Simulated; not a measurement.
**NaZn4As3: one candidate structure**

Aim: relax NaZn4As3 from this start, Tl3VS4 type (I-43m, No. 217), and see where it ends.

Computed with an electronic-structure code (DFT PBE, scalar-relativistic, plane waves, PAW, unless a step's input says otherwise).

## 1. The system as given

The structure is cubic, space group I-43m (No. 217). The conventional cell has a = 7.097 Å, b = 7.097 Å, c = 7.097 Å, α = 90.00°, β = 90.00°, γ = 90.00°. Na (site symmetry -43m) has 4 Zn at 2.05 Å in its first shell of neighbours. Zn (site symmetry 3m) has 1 Na at 2.05 Å and 3 As at 2.90 Å in its first shell of neighbours. As (site symmetry -42m) is surrounded by 4 Zn at 2.90 Å.

Structure file:

```cif
data_structure
_symmetry_space_group_name_H-M 'P 1'
_symmetry_Int_Tables_number 1
_cell_length_a 6.1464
_cell_length_b 6.1464
_cell_length_c 6.1464
_cell_angle_alpha 109.471
_cell_angle_beta 109.471
_cell_angle_gamma 109.471
_cell_volume 178.75
loop_
_atom_site_label
_atom_site_type_symbol
_atom_site_fract_x
_atom_site_fract_y
_atom_site_fract_z
_atom_site_occupancy
Na1 Na 0.00000 0.00000 0.00000 1
Zn1 Zn 0.33400 0.33400 0.33400 1
Zn2 Zn 0.66600 0.00000 0.00000 1
Zn3 Zn 0.00000 0.00000 0.66600 1
Zn4 Zn 0.00000 0.66600 0.00000 1
As1 As 0.00000 0.50000 0.50000 1
As2 As 0.50000 0.00000 0.50000 1
As3 As 0.50000 0.50000 0.00000 1
```

## 2. Probe: one point at the start

Input file input.yaml:

```yaml
crystal:
  lattice:
    - [-3.5486523701, 3.5486523701, 3.5486523701]
    - [3.5486523701, -3.5486523701, 3.5486523701]
    - [3.5486523701, 3.5486523701, -3.5486523701]
  atoms:
    - { symbol: Na, position: [0.0, 0.0, 0.0] }
    - { symbol: Zn, position: [0.334, 0.334, 0.334] }
    - { symbol: Zn, position: [0.666, 0.0, 0.0] }
    - { symbol: Zn, position: [0.0, 0.0, 0.666] }
    - { symbol: Zn, position: [0.0, 0.666, 0.0] }
    - { symbol: As, position: [0.0, 0.5, 0.5] }
    - { symbol: As, position: [0.5, 0.0, 0.5] }
    - { symbol: As, position: [0.5, 0.5, 0.0] }
basis:
  ecutwfc: 420
kpoints:
  mp_grid: { grid: [4, 4, 4] }
hamiltonian:
  xc: pbe
scf:
  occupations: { method: gaussian, width: 0.1 }
  lower_state_search: "off"
output:
  forces: true
  stress: true
  eigenvalues: true
```

On the command line:

```bash
$ dft run input.yaml --threads 1 --pin off --max-ram 2560MiB --backend cpu --events-out ev --progress --plain --runs-dir out
```

Output, shortened:

```text
[...]
SCF converged after 9 iterations
Free energy (F): -29322.372988 eV
[...]
E sigma→0 (E₀):  -29322.356289 eV
Entropy (-TS):   -0.033398 eV (-4.175 meV/atom)
Fermi energy:    7.293327 eV
[...]
--- Forces (eV/Å), atoms counted from 1 ---
  atom   1  Na    -0.00000000    -0.00000000    -0.00000000
  atom   2  Zn     2.70613335     2.70613335     2.70613335
  atom   3  Zn     2.70613335    -2.70613335    -2.70613335
  atom   4  Zn    -2.70613335    -2.70613335     2.70613335
  atom   5  Zn    -2.70613335     2.70613335    -2.70613335
  atom   6  As    -0.00000000    -0.00000000    -0.00000000
  atom   7  As    -0.00000000     0.00000000     0.00000000
  atom   8  As    -0.00000000    -0.00000000     0.00000000
[...]
--- Stress (GPa, compression-positive) ---
        3.768057      -0.000000       0.000000
        0.000000       3.768057       0.000000
        0.000000       0.000000       3.768057
  P = ⅓ Tr σ = 3.7681 GPa (37.681 kbar)
--- Band table (eV; the first three rows and the last of 8) ---
[...]
```

It took 10 s on 1 thread of Oxide Virtual Turin-like (Zen 5), shared host; peak memory 0.47 GiB.

Read-out: pressure 3.8 GPa, largest force 4.69 eV/Å, gap on this mesh none (metal). Stress or forces are large, so a loose relaxation on a coarse mesh comes first.

[end of part 1 of 3]
